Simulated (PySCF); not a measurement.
# C₃H₆N₂O₂Si: a tour of settings

Aim: see how C₃H₆N₂O₂Si (`COc1nnc([SiH3])o1`) answers to the choice of functional, basis, grid and SCF options.

Computed with PySCF 2.14.0, with density-fitted response routines of our own, on a single molecule in the gas phase. Atoms count from 0, in the outputs and in this text.

### 1 The molecule as given

14 atoms, charge 0, multiplicity 1; geometry from: GFN2-xTB.

Bonds of the start (Å): C0–O1 1.42, O1–C2 1.32, C2–N3 1.29, N3–N4 1.35, N4–C5 1.29, C5–Si6 1.88, C5–O7 1.37, O7–C2 1.34, C0–H8 1.09, C0–H9 1.09, C0–H10 1.09, Si6–H11 1.46, Si6–H12 1.46, Si6–H13 1.46.

### 2 Nuclear shieldings: PBE0/pcSseg-1

Job settings and geometry (Å):

```
{"job": {"kind": "nmr", "xc": "PBE0", "basis": "pcSseg-1"}, "charge": 0, "multiplicity": 1}
C      3.015649     0.444093     0.535041
O      1.751723     0.774978     1.094115
C      0.730179     0.205902     0.486998
N      0.743378    -0.608932    -0.518399
N     -0.551604    -0.919373    -0.759557
C     -1.281034    -0.288250     0.093650
Si    -3.151312    -0.298644     0.260597
O     -0.507236     0.464467     0.937083
H      3.145459    -0.638974     0.499128
H      3.755478     0.900451     1.188186
H      3.099328     0.843158    -0.477711
H     -3.598392    -1.679328     0.108017
H     -3.703389     0.568669    -0.780125
H     -3.448906     0.231310     1.590838
```

Level: GIAO PBE0/pcSseg-1 NMR shielding, non-relativistic, gas phase.

Launch:

```
$ OMP_NUM_THREADS=1 python probes_run.py task.json out
```

This one command runs all jobs of the session in turn.

What it wrote:

```text
coarse grid: 12904 points
cycle   1  E = -666.5811065280  dE =  1.515e+00  |g| = 6.777e-01  |ddm| = 3.489e+00
cycle   2  E = -666.5095899128  dE =  7.152e-02  |g| = 9.358e-01  |ddm| = 8.905e-01
cycle   3  E = -666.6649285129  dE = -1.553e-01  |g| = 9.403e-02  |ddm| = 5.356e-01
cycle   4  E = -666.6654121428  dE = -4.836e-04  |g| = 7.818e-02  |ddm| = 1.045e-01
cycle   5  E = -666.6666786798  dE = -1.267e-03  |g| = 1.007e-02  |ddm| = 5.818e-02
cycle   6  E = -666.6666964727  dE = -1.779e-05  |g| = 3.343e-03  |ddm| = 8.745e-03
cycle   7  E = -666.6666983457  dE = -1.873e-06  |g| = 1.268e-03  |ddm| = 2.692e-03
final grid: 122184 points
cycle   8  E = -666.7311048209  dE = -1.149e-05  |g| = 1.460e-02  |ddm| = 2.302e-02
cycle   9  E = -666.7310187208  dE =  8.610e-05  |g| = 2.576e-02  |ddm| = 2.259e-02
cycle  10  E = -666.7311406594  dE = -1.219e-04  |g| = 3.204e-03  |ddm| = 1.659e-02
cycle  11  E = -666.7311429624  dE = -2.303e-06  |g| = 5.312e-04  |ddm| = 2.451e-03
cycle  12  E = -666.7311430135  dE = -5.106e-08  |g| = 1.563e-04  |ddm| = 4.386e-04
cycle  13  E = -666.7311430185  dE = -5.014e-09  |g| = 5.401e-05  |ddm| = 1.344e-04
cycle  14  E = -666.7311430190  dE = -5.261e-10  |g| = 1.958e-05  |ddm| = 4.372e-05
converged SCF energy = -666.7311430190

GIAO shielding tensors (ppm)
atom      isotropic    diamagn.    paramagn.     s11        s22        s33       span
  0 C      126.803     243.891    -117.088     99.531    101.700    179.177     79.646
  1 O      235.954     397.295    -161.341    119.658    288.133    300.071    180.413
  2 C        9.205     255.073    -245.868    -61.400     37.660     51.356    112.756
  3 N      -23.879     330.392    -354.271   -202.876    -47.276    178.514    381.390
  4 N     -111.342     327.235    -438.578   -370.205   -126.209    162.388    532.592
  5 C       24.929     256.584    -231.655    -65.243     57.384     82.646    147.889
  6 Si     436.036     879.705    -443.669    421.460    433.974    452.674     31.214
  7 O       17.565     402.466    -384.900    -63.992    -49.487    166.175    230.166
  8 H       27.203      28.573      -1.371     23.703     25.226     32.680      8.977
  9 H       27.436      26.985       0.451     23.264     25.924     33.119      9.854
 10 H       27.403      28.880      -1.477     24.199     24.822     33.187      8.988
 11 H       27.172      27.686      -0.514     23.722     25.717     32.078      8.356
 12 H       27.171      27.937      -0.765     24.057     25.218     32.239      8.183
 13 H       27.282      28.243      -0.961     23.584     26.423     31.837      8.253
```

Run time: 22 s. Hardware: 1 thread of Arm Neoverse V2, shared host; peak memory 0.77 GiB.

The references, computed at this level on geometries of the same kind, shield at (ppm): ¹H TMS 31.72, ¹³C TMS 186.9, ²⁹Si TMS 349.2, ¹⁵N NH3 267.7, ¹⁷O H2O 336.1. Their shielding less the atom's gives the shift. The references are single molecules in the gas phase, so shifts against H2O, NH3, PH3, H3PO4 or CFCl3 are not on the usual liquid scales and can be off by tens of ppm. Atoms listed in one row are averaged.

```csv
atoms,environment,σ (ppm),δ (ppm),δ scaled to CDCl3
C2,aromatic carbon bearing oxygen,9.2,177.7,171.5
C5,substituted aromatic carbon next to the ring oxygen,24.9,162.0,156.2
C0,methyl carbon bonded to O,126.8,60.1,56.8
"H11, H12, H13",hydrogen on a silicon bonded to C,27.21,4.51,–
"H8, H9, H10",hydrogen on a methyl carbon bonded to O,27.35,4.37,4.23
O7,aromatic ring oxygen,17.6,318.5,–
O1,ether oxygen,236.0,100.1,–
N4,pyridine-type nitrogen of an azole,-111.3,379.1,–
N3,pyridine-type nitrogen of an azole,-23.9,291.6,–
Si6,"silicon bonded to C, 3 H",436.0,-86.9,–
```

The scaled column applies a straight-line fit of computed shieldings to shifts measured in CDCl3 (root-mean-square error 0.16 ppm for H, 1.9 ppm for C).

The run also stored atomic charges by several schemes (e):

```csv
atoms,Mulliken,IAO,Hirshfeld,ESP fit
C0,-0.03,-0.21,-0.02,-0.09
O1,-0.45,-0.30,-0.10,-0.44
C2,0.64,0.47,0.20,1.05
N3,-0.34,-0.30,-0.18,-0.44
N4,-0.24,-0.19,-0.15,-0.39
C5,0.06,-0.02,0.01,0.39
Si6,0.56,0.63,0.34,0.29
O7,-0.38,-0.26,-0.08,-0.49
```

Mayer bond orders: C0–O1 0.86, O1–C2 1.11, C2–N3 1.61, N3–N4 1.16, N4–C5 1.69, C5–Si6 0.84, C5–O7 1.00, O7–C2 1.09.

Ring of atoms C2, N3, N4, C5, O7: NICS(0) -9.0, NICS(1) -9.3, NICS(1)zz -23.3 ppm (means of both faces).

The fields below are evaluated on a grid from the run's orbitals.

Frontier orbitals at PBE0/pcSseg-1, with the share of their density that lies nearest to each atom:

```csv
orbital,energy (eV),lies on
HOMO,-7.41,C5 23 %; N3 22 %; O1 19 %
LUMO,-0.56,C5 29 %; N4 23 %; O7 12 %
```

ELF in a plane through or near 9 of the atoms.

Ten even steps from ' ' (0.00) to '@' (1.00):
```
                                                        
                                                        
                                                        
                                      ++####--          
                  ----..    ::::      @@@@@@%%--        
        ==%%::  ..####==  ::####::    @@@@@@@@++        
      ==@@@@%%..::%%%%++  ++%%@@==    @@@@@@@@==        
      %%@@@@@@++==----**::**==++==  ..##%%%%##::        
      ##@@@@@@==******%%::%%==++++++##  --..::..        
      ::**%%++@@..**++==##==++##..**@@--****....        
        ..----==--::..----==..==**==@@..%%----::        
            ==##**    ++%%**::##--==%%::..==**--..      
            ::==--  ==##==++##--##--..::==##**--        
              ..    %%@@****##==##==    ::++++::        
                  ..%%@@%%--**@@@@##..    ::..          
                    ++##==  ==@@@@%%::                  
                    ..::    ..**##++                    
                              ..::                      
                                                        
                                                        
```
The map spans 12.9 Å across and 8.3 Å up, centred on the molecule. Atoms in the plane (x, y in Å): C0 (-3.1, 0.1), O1 (-1.9, 0.9), C2 (-0.8, 0.2), N3 (-0.6, -1.1), N4 (0.7, -1.3), C5 (1.3, -0.2), Si6 (3.2, 0.1), O7 (0.4, 0.8), H9 (-3.9, 0.8).

On the surface of density 0.002 e/bohr³ the electrostatic potential runs from -1.81 V near N4 to 1.29 V near H13.

### 3 Excited states and response: PBE0/def2-SVPD

The job, as its differences from that of step 2:

```diff
@@ -1,2 +1,2 @@
-{"job": {"kind": "nmr", "xc": "PBE0", "basis": "pcSseg-1"}, "charge": 0, "multiplicity": 1}
+{"job": {"kind": "uv", "xc": "PBE0", "basis": "def2-SVPD", "nstates": 6, "ntriplets": 2}, "charge": 0, "multiplicity": 1}
 C      3.015649     0.444093     0.535041
```

Method: TDDFT PBE0/def2-SVPD, vertical, gas phase, core orbitals frozen in the response.

What it wrote:

```text
coarse grid: 12904 points
cycle   1  E = -666.2593685422  dE =  1.457e+00  |g| = 6.449e-01  |ddm| = 5.268e+00
cycle   2  E = -666.1885061826  dE =  7.086e-02  |g| = 9.018e-01  |ddm| = 2.010e+00
cycle   3  E = -666.3402810736  dE = -1.518e-01  |g| = 9.383e-02  |ddm| = 1.174e+00
cycle   4  E = -666.3407983341  dE = -5.173e-04  |g| = 7.868e-02  |ddm| = 1.951e-01
cycle   5  E = -666.3421248217  dE = -1.326e-03  |g| = 9.224e-03  |ddm| = 1.201e-01
cycle   6  E = -666.3421410476  dE = -1.623e-05  |g| = 3.348e-03  |ddm| = 1.600e-02
cycle   7  E = -666.3421431034  dE = -2.056e-06  |g| = 1.147e-03  |ddm| = 4.962e-03
final grid: 122184 points
cycle   8  E = -666.4353277491  dE = -1.180e-05  |g| = 1.326e-02  |ddm| = 9.217e-02
cycle   9  E = -666.4352500494  dE =  7.770e-05  |g| = 2.374e-02  |ddm| = 4.307e-02
cycle  10  E = -666.4353595852  dE = -1.095e-04  |g| = 2.957e-03  |ddm| = 2.982e-02
cycle  11  E = -666.4353616070  dE = -2.022e-06  |g| = 4.772e-04  |ddm| = 4.234e-03
cycle  12  E = -666.4353616524  dE = -4.538e-08  |g| = 1.333e-04  |ddm| = 8.295e-04
cycle  13  E = -666.4353616561  dE = -3.669e-09  |g| = 5.147e-05  |ddm| = 2.132e-04
cycle  14  E = -666.4353616566  dE = -5.139e-10  |g| = 1.857e-05  |ddm| = 8.244e-05
converged SCF energy = -666.4353616566

Static polarisability (au): isotropic 82.692, principal 59.618 72.353 116.105

Singlet excitations
state   eV       nm        f      main configurations
  1   5.5941    221.6   0.00195   H-1->L 0.98
  2   5.9929    206.9   0.33379   H->L 0.97
  3   6.6148    187.4   0.00196   H->L+1 0.93
  4   6.9642    178.0   0.00525   H->L+2 0.57, H-2->L 0.31
  5   7.0457    176.0   0.00163   H-2->L 0.52, H->L+2 0.29
  6   7.1742    172.8   0.00396   H-1->L+1 0.77

Triplet excitations (Tamm-Dancoff, eV): 4.2909 4.8928
```

Run time: 35 s. Hardware: 1 thread of Arm Neoverse V2, shared host; peak memory 0.9 GiB.

Frontier orbitals and where they lie:

```csv
orbital,eV,atoms
HOMO−3,-10.12,"Si6 21 %, O1 18 %, H12 16 %"
HOMO−2,-9.42,"N3 35 %, N4 28 %, O7 10 %"
HOMO−1,-7.94,"N4 43 %, N3 36 %, C5 8 %"
HOMO,-7.45,"N3 21 %, C5 20 %, O1 19 %"
LUMO,-0.65,"C5 25 %, N4 23 %, Si6 15 %"
LUMO+1,0.33,"Si6 31 %, C5 12 %, C2 12 %"
LUMO+2,0.59,"Si6 47 %, H11 13 %, H12 11 %"
```

With each of the 6 states as a Gaussian band of 0.4 eV half-width at 1/e, the curve within the window shown has maxima at 207 nm (ε 14,000) L/(mol cm). Beyond the last state computed it falls off for lack of states. The curve at chosen wavelengths:

nm, ε (L/mol/cm) and a bar:
```
      166        155 
      169        263 #
      173        396 #
      176        452 #
      179        480 #
      182        561 #
      186       1031 ##
      189       1947 ####
      192       3555 ########
      196       6729 ###############
      199       9445 #####################
      202      11811 ###########################
      205      13262 ##############################
      209      13283 ##############################
      212      11983 ###########################
      215       9969 ######################
      218       7704 #################
      222       4926 ###########
      225       3285 #######
      228       2078 #####
      232       1049 ##
      235        599 #
      238        331 #
      241        177 
      245         74 
      248         38
```

Leading natural transition orbitals of singlet state 2: the hole lies on N3 27 %; O1 21 %; C5 19 %; the particle on C5 28 %; N4 21 %; O7 12 %.

Leading natural transition orbitals of singlet state 1: the hole lies on N4 47 %; N3 34 %; C2, C5 about 7 % each; the particle on C5 32 %; N4 24 %; O7 12 %.

Ground-state properties from the same run:

```csv
property,computed
dipole moment (D),1.97
polarisability (Å³),12.25
HOMO–LUMO gap (eV),6.80
−ε(HOMO) (eV),7.45
```

### 4 TDDFT and polarisability: PBE0/pcSseg-0

The job, as its differences from that of step 3:

```diff
@@ -1,2 +1,2 @@
-{"job": {"kind": "uv", "xc": "PBE0", "basis": "def2-SVPD", "nstates": 6, "ntriplets": 2}, "charge": 0, "multiplicity": 1}
+{"job": {"kind": "uv", "xc": "PBE0", "basis": "pcSseg-0", "nstates": 25, "ntriplets": 2, "tda": true}, "charge": 0, "multiplicity": 1}
 C      3.015649     0.444093     0.535041
```

Method: TDA PBE0/pcSseg-0, vertical, gas phase, core orbitals frozen in the response.

What it wrote:

```text
coarse grid: 12904 points
cycle   1  E = -665.4161859380  dE =  1.585e+00  |g| = 6.371e-01  |ddm| = 4.216e+00
cycle   2  E = -665.3439687736  dE =  7.222e-02  |g| = 9.204e-01  |ddm| = 1.845e+00
cycle   3  E = -665.5084166776  dE = -1.644e-01  |g| = 8.536e-02  |ddm| = 9.253e-01
cycle   4  E = -665.5084156520  dE =  1.026e-06  |g| = 8.505e-02  |ddm| = 1.655e-01
cycle   5  E = -665.5099654655  dE = -1.550e-03  |g| = 7.727e-03  |ddm| = 1.005e-01
cycle   6  E = -665.5099769530  dE = -1.149e-05  |g| = 2.782e-03  |ddm| = 1.084e-02
cycle   7  E = -665.5099782930  dE = -1.340e-06  |g| = 1.365e-03  |ddm| = 4.118e-03
final grid: 122184 points
cycle   8  E = -665.4909939810  dE = -1.688e-05  |g| = 7.113e-03  |ddm| = 2.178e-02
cycle   9  E = -665.4909774394  dE =  1.654e-05  |g| = 1.161e-02  |ddm| = 1.704e-02
cycle  10  E = -665.4910038030  dE = -2.636e-05  |g| = 1.566e-03  |ddm| = 1.190e-02
cycle  11  E = -665.4910043580  dE = -5.550e-07  |g| = 3.607e-04  |ddm| = 2.010e-03
cycle  12  E = -665.4910043838  dE = -2.579e-08  |g| = 9.639e-05  |ddm| = 4.460e-04
cycle  13  E = -665.4910043856  dE = -1.849e-09  |g| = 4.219e-05  |ddm| = 1.359e-04
cycle  14  E = -665.4910043859  dE = -3.415e-10  |g| = 1.080e-05  |ddm| = 4.881e-05
converged SCF energy = -665.4910043859

Static polarisability (au): isotropic 66.232, principal 47.018 57.822 93.857

Singlet excitations
state   eV       nm        f      main configurations
  1   5.4688    226.7   0.00399   H-1->L 0.98
  2   6.4710    191.6   0.41089   H->L 0.93
  3   6.9804    177.6   0.01179   H-2->L 0.85, H-1->L+2 0.11
  4   7.1220    174.1   0.01258   H-1->L+2 0.81, H-2->L 0.12
  5   7.5986    163.2   0.00038   H->L+1 0.88
  6   7.6513    162.0   0.00346   H-1->L+1 0.83, H-1->L+3 0.10
  7   7.7666    159.6   0.00356   H->L+3 0.86
  8   7.8444    158.1   0.00313   H-1->L+3 0.84, H-1->L+1 0.12
  9   8.0617    153.8   0.11030   H->L+2 0.66, H-4->L 0.16
 10   8.4934    146.0   0.00130   H-2->L+2 0.92
 11   8.7473    141.7   0.01095   H-6->L 0.48, H-5->L 0.19, H-3->L 0.16
 12   8.7799    141.2   0.04408   H-3->L 0.69, H-6->L 0.18
 13   8.8070    140.8   0.01478   H-5->L 0.74, H-6->L 0.13
 14   9.0528    137.0   0.01224   H->L+4 0.72, H->L+6 0.14
 15   9.2090    134.6   0.05637   H-4->L 0.36, H->L+5 0.17, H-2->L+3 0.15
 16   9.2306    134.3   0.01933   H-1->L+4 0.67
 17   9.2551    134.0   0.00287   H-8->L 0.42, H-1->L+5 0.13, H->L+4 0.10
 18   9.2984    133.3   0.02692   H-7->L 0.52, H-2->L+1 0.13, H->L+5 0.11
 19   9.3611    132.4   0.01406   H-2->L+1 0.53, H->L+5 0.18
 20   9.4133    131.7   0.00123   H->L+6 0.52, H-1->L+5 0.29, H->L+4 0.09
 21   9.4661    131.0   0.01398   H-1->L+5 0.43, H->L+6 0.20, H-8->L 0.19
 22   9.4982    130.5   0.05285   H-2->L+3 0.54, H-2->L+1 0.13
 23   9.5817    129.4   0.00367   H-1->L+6 0.79
 24   9.8115    126.4   0.08475   H->L+5 0.27, H-3->L+2 0.17, H-7->L 0.09
 25   9.8670    125.7   0.02012   H->L+7 0.83

Triplet excitations (Tamm-Dancoff, eV): 4.5245 4.6019
```

It took 8.6 s on 1 thread of Arm Neoverse V2, shared host.

This run: HOMO -7.78 eV, LUMO -0.76 eV; lowest singlet 5.47 eV.

### 5 TDDFT and polarisability: WP04/def2-SVPD

The job, as its differences from that of step 4:

```diff
@@ -1,2 +1,2 @@
-{"job": {"kind": "uv", "xc": "PBE0", "basis": "pcSseg-0", "nstates": 25, "ntriplets": 2, "tda": true}, "charge": 0, "multiplicity": 1}
+{"job": {"kind": "uv", "xc": "WP04", "basis": "def2-SVPD", "nstates": 12, "ntriplets": 0, "tda": false}, "charge": 0, "multiplicity": 1}
 C      3.015649     0.444093     0.535041
```

With the program's defaults for keys left out, this is: TDDFT WP04/def2-SVPD, vertical, gas phase, core orbitals frozen in the response.

What it wrote:

```text
coarse grid: 12904 points
cycle   1  E = -677.9238749538  dE =  1.361e+00  |g| = 9.792e-01  |ddm| = 5.581e+00
cycle   2  E = -677.6350449454  dE =  2.888e-01  |g| = 1.570e+00  |ddm| = 2.971e+00
cycle   3  E = -678.1016323817  dE = -4.666e-01  |g| = 1.498e-01  |ddm| = 1.885e+00
cycle   4  E = -678.1035138825  dE = -1.882e-03  |g| = 1.230e-01  |ddm| = 2.810e-01
cycle   5  E = -678.1067340933  dE = -3.220e-03  |g| = 2.791e-02  |ddm| = 1.596e-01
cycle   6  E = -678.1068916926  dE = -1.576e-04  |g| = 1.064e-02  |ddm| = 5.222e-02
cycle   7  E = -678.1069135661  dE = -2.187e-05  |g| = 3.777e-03  |ddm| = 1.461e-02
cycle   8  E = -678.1069168173  dE = -3.251e-06  |g| = 5.118e-04  |ddm| = 4.604e-03
final grid: 122184 points
cycle   9  E = -678.2380597596  dE = -4.606e-05  |g| = 8.970e-03  |ddm| = 1.139e-01
cycle  10  E = -678.2380133359  dE =  4.642e-05  |g| = 1.750e-02  |ddm| = 2.819e-02
cycle  11  E = -678.2380737941  dE = -6.046e-05  |g| = 3.288e-03  |ddm| = 1.977e-02
cycle  12  E = -678.2380763523  dE = -2.558e-06  |g| = 5.502e-04  |ddm| = 4.266e-03
cycle  13  E = -678.2380764078  dE = -5.550e-08  |g| = 1.978e-04  |ddm| = 8.425e-04
cycle  14  E = -678.2380764163  dE = -8.503e-09  |g| = 6.648e-05  |ddm| = 2.917e-04
cycle  15  E = -678.2380764172  dE = -9.400e-10  |g| = 2.836e-05  |ddm| = 1.045e-04
converged SCF energy = -678.2380764172

Static polarisability (au): isotropic 78.366, principal 55.691 68.565 110.842

Singlet excitations
state   eV       nm        f      main configurations
  1   5.4555    227.3   0.00117   H-1->L 0.99
  2   5.8342    212.5   0.29656   H->L 0.96
  3   6.7724    183.1   0.00329   H-2->L 0.98
  4   6.9767    177.7   0.00635   H->L+2 0.50, H-1->L+1 0.34, H->L+3 0.11
  5   6.9981    177.2   0.00317   H-1->L+1 0.64, H->L+2 0.28
  6   7.1196    174.1   0.00187   H->L+3 0.73, H->L+2 0.20
  7   7.2249    171.6   0.06473   H->L+1 0.73, H-3->L 0.11
  8   7.4365    166.7   0.01023   H-1->L+2 0.66, H-1->L+3 0.31
  9   7.5578    164.0   0.00568   H-1->L+3 0.64, H-1->L+2 0.33
 10   7.6904    161.2   0.00372   H->L+4 0.89
 11   7.7710    159.5   0.00237   H->L+5 0.89, H->L+4 0.08
 12   8.0836    153.4   0.00396   H->L+6 0.65, H-5->L 0.19, H-4->L 0.10
```

Wall time 35 s (1 thread of Arm Neoverse V2, shared host); peak memory 0.92 GiB.

Key values: HOMO -8.60 eV, LUMO -2.80 eV; lowest singlet 5.46 eV.

(Continued in part 2 of 2.)
